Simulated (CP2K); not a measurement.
**BP2H4Cl (SMILES PB(P)Cl): a chain of runs**

Aim: a geometry optimisation (AM1), then vibrational wavenumbers of BP2H4Cl. 

The results are computed with CP2K 2026.2.

4 further runs of the same task are left out: 4 set aside as unsound or not needed.

### Step 1. The molecule

BP2H4Cl has 8 atoms, charge 0, and is taken as a singlet. As SMILES, `PB(P)Cl`. Geometry: relaxed at GFN2-xTB. This is one conformer, not always the lowest. The run starts from this shape.

Bond lengths: P1–B2 1.899 Å, B2–P3 1.899 Å, B2–Cl4 1.711 Å, P1–H5 1.381 Å, P1–H6 1.383 Å, P3–H7 1.383 Å, P3–H8 1.382 Å. Angles: P1–B2–P3 121.3°, P1–B2–Cl4 119.3°, P3–B2–Cl4 119.3°, B2–P1–H5 98.8°, B2–P1–H6 97.4°, B2–P3–H7 97.4°, B2–P3–H8 98.8°, H5–P1–H6 95.5°, H7–P3–H8 95.5°.

### Step 2. A geometry optimisation at AM1 (run 1)

File molecule.xyz:

```xyz
8

P      0.007740     1.561590    -0.662290
B     -0.258390    -0.301410    -0.405530
P      0.322500    -1.173470     1.178610
Cl    -1.039450    -1.212140    -1.625230
H     -1.258800     1.897650    -1.099790
H     -0.196700     1.953020     0.648750
H      1.489530    -0.453460     1.361890
H      0.933570    -2.271790     0.603590
```

File run.inp:

```
&FORCE_EVAL
   METHOD QUICKSTEP
   &DFT
      &QS
         METHOD AM1
         EPS_DEFAULT 1.0E-10
         &SE
            &COULOMB
               CUTOFF [angstrom] 50
               RC_RANGE [angstrom] 0
            &END COULOMB
            &EXCHANGE
               CUTOFF [angstrom] 50
               RC_RANGE [angstrom] 0
            &END EXCHANGE
         &END SE
      &END QS
      &POISSON
         PERIODIC NONE
         POISSON_SOLVER ANALYTIC
      &END POISSON
      &SCF
         SCF_GUESS ATOMIC
         EPS_SCF 1.0E-07
         MAX_SCF 100
         ADDED_MOS 2
         &DIAGONALIZATION
            ALGORITHM STANDARD
         &END DIAGONALIZATION
         &MIXING
            METHOD DIRECT_P_MIXING
            ALPHA 0.4
         &END MIXING
      &END SCF
      &PRINT
         &MOMENTS
            PERIODIC F
            REFERENCE COM
            MAX_MOMENT 1
         &END MOMENTS
         &MULLIKEN OFF
         &END MULLIKEN
         &HIRSHFELD OFF
         &END HIRSHFELD
      &END PRINT
   &END DFT
   &SUBSYS
      &CELL
         ABC 10.7 12.2 11
         PERIODIC NONE
      &END CELL
      &TOPOLOGY
         COORD_FILE_NAME molecule.xyz
         COORD_FILE_FORMAT XYZ
         &CENTER_COORDINATES
         &END CENTER_COORDINATES
      &END TOPOLOGY
   &END SUBSYS
&END FORCE_EVAL

&MOTION
   &GEO_OPT
      OPTIMIZER BFGS
      MAX_ITER 100
      MAX_FORCE 1.0E-04
      RMS_FORCE 6.7E-05
   &END GEO_OPT
   &PRINT
      &TRAJECTORY
         &EACH
            GEO_OPT 1
         &END EACH
      &END TRAJECTORY
      &FORCES ON
         &EACH
            GEO_OPT 1
         &END EACH
      &END FORCES
      &RESTART OFF
      &END RESTART
      &RESTART_HISTORY OFF
      &END RESTART_HISTORY
   &END PRINT
&END MOTION

&GLOBAL
   PROJECT run
   RUN_TYPE GEO_OPT
   PRINT_LEVEL LOW
&END GLOBAL
```

On the command line:

```bash
OMP_NUM_THREADS=1 cp2k.psmp -i run.inp > run.out 2>&1
```

Log:

```text
CP2K| version string:                                       CP2K version 2026.2
[...]
 GLOBAL| Method name                                                        CP2K
[...]
 GLOBAL| Run type                                                        GEO_OPT
[...]
                             - Atoms:                                          8
[...]
                             - Spherical basis functions:                     20
[...]
 Number of electrons:                                                         24
[...]
     1 P_Mix/Diag. 0.40E+00    0.0     0.92330867       -23.5542239578 -2.36E+01
[...]
  *** SCF run converged in    19 steps ***
[...]
 ENERGY| Total FORCE_EVAL ( QS ) energy [hartree]            -27.671870498678135
[...]
 OPT| Step number                                                              0
[...]
 OPT| Total energy [hartree]                                      -27.6718704987
[...]
 OPT| Step number                                                             25
[...]
 OPT| Total energy [hartree]                                      -27.6825521071
[...]
 OPT| Step number                                                             26
[...]
 OPT| Total energy [hartree]                                      -27.6825521978
[...]
 ***                    GEOMETRY OPTIMIZATION COMPLETED                      ***
[...]
    13 DIIS/Diag.  0.67E-07    0.0     0.00000008       -27.6825521978 -3.20E-14
  *** SCF run converged in    13 steps ***
  Core-core repulsion energy [eV]:                           1239.65488233172209
  Core Hamiltonian energy [eV]:                             -1171.82596153124268
  Two-electron integral energy [eV]:                        -1642.21894956562710
  Electronic energy [eV]:                                   -1992.93543631405623
  Total energy [eV]:                                         -753.28055398233437
  Atomic reference energy [eV]:                               753.10818447711142
  Heat of formation [kcal/mol]:                                -3.97493553488768
[...]
 SE_DIPOLE| Moment [Debye]         -1.04628558      -1.21251496      -1.62727131
 SE_DIPOLE| Derivative [a.u.]       0.00000000       0.00000000       0.00000000
 ENERGY| Total FORCE_EVAL ( QS ) energy [hartree]            -27.682552197757460
[...]
```

Run time: 0.91 s. Hardware: 1 thread of Arm Neoverse V1, shared host.

Steps, from the record of the run:

```tsv
step	energy from the first frame kept (eV)	largest force (eV/Å)
1	0.0000	1.1657
3	-0.0727	0.4431
5	-0.1498	1.2228
7	-0.1977	0.0429
9	-0.1992	0.0429
11	-0.2008	0.0625
13	-0.2036	0.1330
15	-0.2111	0.1907
17	-0.2191	0.2057
19	-0.2221	0.0419
21	-0.2232	0.0652
23	-0.2237	0.0338
25	-0.2238	0.0037
27	-0.2238	0.0023
```

After the run. Bond lengths: P1–B2 1.778 Å, B2–P3 1.777 Å, B2–Cl4 1.673 Å, P1–H5 1.366 Å, P1–H6 1.364 Å, P3–H7 1.364 Å, P3–H8 1.366 Å. Angles: P1–B2–P3 144.9°, P1–B2–Cl4 107.6°, P3–B2–Cl4 107.6°, B2–P1–H5 96.3°, B2–P1–H6 103.0°, B2–P3–H7 103.0°, B2–P3–H8 96.4°, H5–P1–H6 97.6°, H7–P3–H8 97.6°.

### Step 3. The harmonic vibrations at AM1 (run 2)

File molecule.xyz:

```xyz
8

P      5.102820     7.724537     4.782387
B      5.041478     6.034802     5.330651
P      5.470215     4.915980     6.643627
Cl     4.276541     5.144613     4.137914
H      3.761859     7.963821     4.881023
H      5.488643     8.398274     5.904034
H      6.306709     5.661390     7.421802
H      6.429089     4.231981     5.952346
```

File calc.py:

```python
import numpy as np
from ase.io import read
from ase.calculators.cp2k import CP2K
from ase.vibrations import Vibrations
from ase.thermochemistry import IdealGasThermo

atoms = read("molecule.xyz")
atoms.set_cell([10.7, 12.2, 11.3])
atoms.center()
cp2k_input = """
&FORCE_EVAL
    METHOD Quickstep
    &DFT
        &QS
            METHOD AM1
            EPS_DEFAULT 1.0E-10
            &SE
                &COULOMB
                    CUTOFF [angstrom] 50
                    RC_RANGE [angstrom] 0
                &END COULOMB
                &EXCHANGE
                    CUTOFF [angstrom] 50
                    RC_RANGE [angstrom] 0
                &END EXCHANGE
            &END SE
        &END QS
        &POISSON
            PERIODIC NONE
            POISSON_SOLVER ANALYTIC
        &END POISSON
        &SCF
            SCF_GUESS ATOMIC
            EPS_SCF 1.0E-08
            MAX_SCF 100
            ADDED_MOS 2
            &DIAGONALIZATION
                ALGORITHM STANDARD
            &END DIAGONALIZATION
            &MIXING
                METHOD DIRECT_P_MIXING
                ALPHA 0.4
            &END MIXING
        &END SCF
        &PRINT
            &MOMENTS
                PERIODIC F
                REFERENCE COM
                MAX_MOMENT 1
            &END MOMENTS
            &MULLIKEN OFF
            &END MULLIKEN
            &HIRSHFELD OFF
            &END HIRSHFELD
        &END PRINT
    &END DFT
    &SUBSYS
    &END SUBSYS
&END FORCE_EVAL
"""
cp2k = CP2K(command="cp2k.psmp -s", label="qs", inp=cp2k_input, basis_set=None, basis_set_file=None, potential_file=None, pseudo_potential=None, xc=None, cutoff=None, max_scf=None, charge=None, uks=False,
            force_eval_method=None, print_level="LOW", poisson_solver=None, stress_tensor=False)
atoms.calc = cp2k
energy = atoms.get_potential_energy()
print(f"energy {energy:.6f} eV")
vib = Vibrations(atoms, delta=0.005)
vib.run()
vib.summary()
modes = vib.get_energies()[-18:]
thermo = IdealGasThermo(vib_energies=modes, potentialenergy=energy, atoms=atoms, geometry="nonlinear", symmetrynumber=2, spin=0, ignore_imag_modes=True)
thermo.get_gibbs_energy(temperature=200, pressure=101325.0)
```

On the command line:

```bash
OMP_NUM_THREADS=1 python calc.py
```

Log:

```text
energy -753.280554 eV
---------------------
  #    meV     cm^-1
---------------------
  0    0.5i      4.3i
  1    0.5i      4.0i
  2    0.3i      2.2i
  3    0.0i      0.0i
  4    0.0       0.0
  5    0.0       0.0
  6   12.6     101.8
  7   14.2     114.5
  8   25.4     204.8
  9   29.9     240.8
 10   44.3     357.3
 11   62.9     507.2
 12   75.8     611.1
 13   85.9     692.8
 14   86.2     695.3
 15   93.1     751.2
 16  103.4     834.2
 17  123.9     999.3
 18  125.3    1010.3
 19  132.1    1065.2
 20  303.2    2445.1
 21  303.2    2445.2
 22  305.2    2461.6
 23  305.2    2461.7
---------------------
Zero-point energy: 1.116 eV
Enthalpy components at T = 200.00 K:
===============================
Enthalpy components at T = 200.00 K:
===============================
E_pot               -753.281 eV
E_ZPE                  1.116 eV
Cv_trans (0->T)        0.026 eV
Cv_rot (0->T)          0.026 eV
Cv_vib (0->T)          0.045 eV
-------------------------------
U                   -752.068 eV
===============================
(C_v -> C_p)           0.017 eV
-------------------------------
H                   -752.051 eV
===============================

Entropy components at T = 200.00 K and P = 101325.0 Pa:
=================================================
{"":15s}{"S":13s}     {"T*S:13s}
S_trans (1 bar)    0.0016524 eV/K        0.330 eV
S_rot              0.0010733 eV/K        0.215 eV
S_elec             0.0000000 eV/K        0.000 eV
S_vib              0.0003833 eV/K        0.077 eV
S (1 bar -> P)    -0.0000011 eV/K       -0.000 eV
-------------------------------------------------
S                  0.0031078 eV/K        0.622 eV
=================================================

Free energy components at T = 200.00 K and P = 101325.0 Pa:
=======================
    H       -752.051 eV
 -T*S         -0.622 eV
-----------------------
    G       -752.672 eV
=======================
```

qs.out, cut to the lines that bear on the results:

```text
CP2K| version string:                                       CP2K version 2026.2
[...]
 GLOBAL| Method name                                                        CP2K
[...]
 GLOBAL| Run type                                                   ENERGY_FORCE
[...]
 *** WARNING in qs_kind_types.F:2264 :: Information provided in the input ***
 *** file regarding BASIS for KIND <P> will be ignored!                   ***
 *** WARNING in qs_kind_types.F:2264 :: Information provided in the input ***
 *** file regarding BASIS for KIND <B> will be ignored!                   ***
 *** WARNING in qs_kind_types.F:2264 :: Information provided in the input ***
 *** file regarding BASIS for KIND <Cl> will be ignored!                  ***
 *** WARNING in qs_kind_types.F:2264 :: Information provided in the input ***
 *** file regarding BASIS for KIND <H> will be ignored!                   ***
[...]
  *** SCF run converged in    36 steps ***
[...]
  *** SCF run converged in    24 steps ***
  Core-core repulsion energy [eV]:                           1239.44105219993048
  Core Hamiltonian energy [eV]:                             -1171.80151120564983
  Two-electron integral energy [eV]:                        -1641.83958778562510
  Electronic energy [eV]:                                   -1992.72130509846238
  Total energy [eV]:                                         -753.28025289853190
  Atomic reference energy [eV]:                               753.10818447711142
  Heat of formation [kcal/mol]:                                -3.96799237690955
[...]
 SE_DIPOLE| Moment [Debye]         -1.04964442      -1.20780908      -1.63511858
 SE_DIPOLE| Derivative [a.u.]       0.00000000       0.00000000       0.00000000
 ENERGY| Total FORCE_EVAL ( QS ) energy [hartree]            -27.682541133130830
[...]
 Number of electrons:                                                         24
[...]
     1 P_Mix/Diag. 0.40E+00    0.0     0.00607887       -27.6823951196 -2.77E+01
[...]
     7 DIIS/Diag.  0.91E-05    0.0     0.00007089       -27.6825414737 -7.59E-07
```

It took 3.9 s on 1 thread of Arm Neoverse V1, shared host.

### Step 4. Results

| quantity | value |
| --- | --- |
| run 1, AM1: total energy at the end | -27.68255 Eh |
| run 1, AM1: dipole moment | 2.28 D |
| run 1, AM1: heat of formation | -4.0 kcal/mol |
| run 2, AM1: lowest harmonic wavenumber | 102 cm⁻¹ |
| run 2, AM1: highest harmonic wavenumber | 2462 cm⁻¹ |
| run 2, AM1: zero-point energy | 107.7 kJ/mol |
| run 2, AM1: ideal-gas entropy at 200 K (symmetry number 2 as used) | 71.7 cal/(mol K) |

In words: The optimisation (run 1, AM1) took 26 steps. All 18 modes (run 2, AM1) are real, so the shape is a minimum at this level.
